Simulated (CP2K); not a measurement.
# GFN2-xTB run of [SnF3]− (SMILES [F][Sn-]([F])[F])

Aim: the energy difference between two shapes of [SnF3]− at GFN2-xTB, from 2 runs. 

The calculation is run with CP2K 2026.2.

4 further runs of the same task are left out: 4 set aside as unsound or not needed.

## 1. The structure to begin with

[SnF3]− has 4 atoms, charge -1, and is taken as a singlet. SMILES: `[F][Sn-]([F])[F]`. Geometry: a GFN2-xTB relaxation, a rough one for these elements and not checked as a minimum.

Bond lengths: Sn1–F2 2.257 Å, Sn1–F3 2.256 Å, Sn1–F4 2.256 Å. Angles: F2–Sn1–F3 112.6°, F2–Sn1–F4 112.6°, F3–Sn1–F4 112.5°.

## 2. The energy at GFN2-xTB

File molecule.inp:

```
&FORCE_EVAL
  METHOD QS
  &DFT
    CHARGE -1
    # Quickstep
    &QS
      METHOD XTB
      EPS_DEFAULT 1.0E-10
      &XTB
        GFN_TYPE TBLITE
        &TBLITE
          METHOD GFN2
        &END TBLITE
        CHECK_ATOMIC_CHARGES F
      &END XTB
    &END QS
    &POISSON
      PERIODIC NONE
      POISSON_SOLVER ANALYTIC
    &END POISSON
    # self-consistent field
    &SCF
      SCF_GUESS ATOMIC
      EPS_SCF 1.0E-06
      MAX_SCF 150
      ADDED_MOS 8
      &DIAGONALIZATION
        ALGORITHM STANDARD
      &END DIAGONALIZATION
      &MIXING
        METHOD DIRECT_P_MIXING
        ALPHA 0.4
      &END MIXING
    &END SCF
    # extra output
    &PRINT
      &MOMENTS
        PERIODIC F
        REFERENCE COM
        MAX_MOMENT 1
      &END MOMENTS
      &MO ON
        ENERGIES T
        OCCUPATION_NUMBERS T
        NDIGITS 6
        &EACH
          QS_SCF 0
        &END EACH
        ADD_LAST NUMERIC
      &END MO
      &HIRSHFELD OFF
      &END HIRSHFELD
    &END PRINT
  &END DFT
  # structure
  &SUBSYS
    # vacuum box
    &CELL
      ABC 13.3 13.8 10.6
      PERIODIC NONE
    &END CELL
    &COORD
      Sn     6.119375     6.885660     5.624525
      F      8.291695     6.843980     5.012595
      F      5.072525     8.775920     4.975475
      F      5.008305     5.024080     5.001595
    &END COORD
  &END SUBSYS
&END FORCE_EVAL

&GLOBAL
  PROJECT molecule
  RUN_TYPE ENERGY
  PRINT_LEVEL MEDIUM
&END GLOBAL
```

Launch:

```sh
$ OMP_NUM_THREADS=1 cp2k.psmp -i molecule.inp -o molecule.out
```

The log of the run:

```text
CP2K| version string:                                       CP2K version 2026.2
[...]
 GLOBAL| Method name                                                        CP2K
[...]
 GLOBAL| Run type                                                         ENERGY
[...]
                             - Atoms:                                          4
[...]
                             - Spherical basis functions:                     21
[...]
 Number of electrons:                                                         26
[...]
  *** SCF run converged in    26 steps ***
[...]
  Fermi energy:                                                -0.05332906372216
[...]
 TB_DIPOLE| Moment [Debye]         -0.03457475       0.02632722       3.98805642
 TB_DIPOLE| Derivative [a.u.]       0.00000000       0.00000000       0.00000000
[...]
 ENERGY| Total FORCE_EVAL ( QS ) energy [hartree]            -16.741561062811261
[...]
```

Wall time 0.28 s (1 thread of Arm Neoverse V1, shared host).

## 3. The distorted shape

File job.inp:

```
&GLOBAL
  PROJECT job
  RUN_TYPE ENERGY
  PRINT_LEVEL MEDIUM
&END

&FORCE_EVAL
  METHOD QUICKSTEP
  &DFT
    CHARGE -1
    &QS
      METHOD XTB
      EPS_DEFAULT 1.0E-10
      &XTB
        GFN_TYPE TBLITE
        &TBLITE
          METHOD GFN2
        &END
        CHECK_ATOMIC_CHARGES F
      &END
    &END
    &POISSON
      PERIODIC NONE
      POISSON_SOLVER ANALYTIC
    &END
    &SCF
      SCF_GUESS ATOMIC
      EPS_SCF 1.0E-06
      MAX_SCF 150
      ADDED_MOS 8
      &DIAGONALIZATION
        ALGORITHM STANDARD
      &END
      &MIXING
        METHOD DIRECT_P_MIXING
        ALPHA 0.4
      &END
    &END
    &PRINT
      &MOMENTS
        PERIODIC F
        REFERENCE COM
        MAX_MOMENT 1
      &END
      &MO ON
        ENERGIES T
        OCCUPATION_NUMBERS T
        NDIGITS 6
        &EACH
          QS_SCF 0
        &END
        ADD_LAST NUMERIC
      &END
      &HIRSHFELD OFF
      &END
    &END
  &END
  &SUBSYS
    &CELL
      ABC 13.3 13.8 10.7
      PERIODIC NONE
    &END
    &COORD
      Sn     6.136141     6.884778     5.677734
      F      8.290406     6.847724     5.060550
      F      5.053824     8.816836     5.022266
      F      5.009594     4.983164     5.076707
    &END
  &END
&END
```

Launch:

```sh
$ OMP_NUM_THREADS=1 cp2k.psmp -i job.inp -o job.out
```

The log of the run:

```text
CP2K| version string:                                       CP2K version 2026.2
[...]
 GLOBAL| Method name                                                        CP2K
[...]
 GLOBAL| Run type                                                         ENERGY
[...]
                             - Atoms:                                          4
[...]
                             - Spherical basis functions:                     21
[...]
 Number of electrons:                                                         26
[...]
  *** SCF run converged in    30 steps ***
[...]
  Fermi energy:                                                -0.05898574724663
[...]
 TB_DIPOLE| Moment [Debye]          0.28352952      -0.03558771       3.99004700
 TB_DIPOLE| Derivative [a.u.]       0.00000000       0.00000000       0.00000000
[...]
 ENERGY| Total FORCE_EVAL ( QS ) energy [hartree]            -16.741134055854019
[...]
```

It took 0.3 s on 1 thread of Arm Neoverse V1, shared host.

## 4. What came out

Level: GFN2-xTB.

| quantity | value |
| --- | --- |
| first shape: total energy | -16.74156 Eh |
| first shape: HOMO energy | -6.14 eV |
| first shape: LUMO energy | -0.56 eV |
| first shape: HOMO–LUMO gap | 5.58 eV |
| distorted shape: total energy | -16.74113 Eh |
| distorted shape: HOMO energy | -6.17 eV |
| distorted shape: LUMO energy | -0.71 eV |
| distorted shape: HOMO–LUMO gap | 5.46 eV |
| energy change with the atoms displaced | 0.012 eV |

In words: With the atoms displaced the energy rises by 0.01 eV (0.3 kcal/mol).
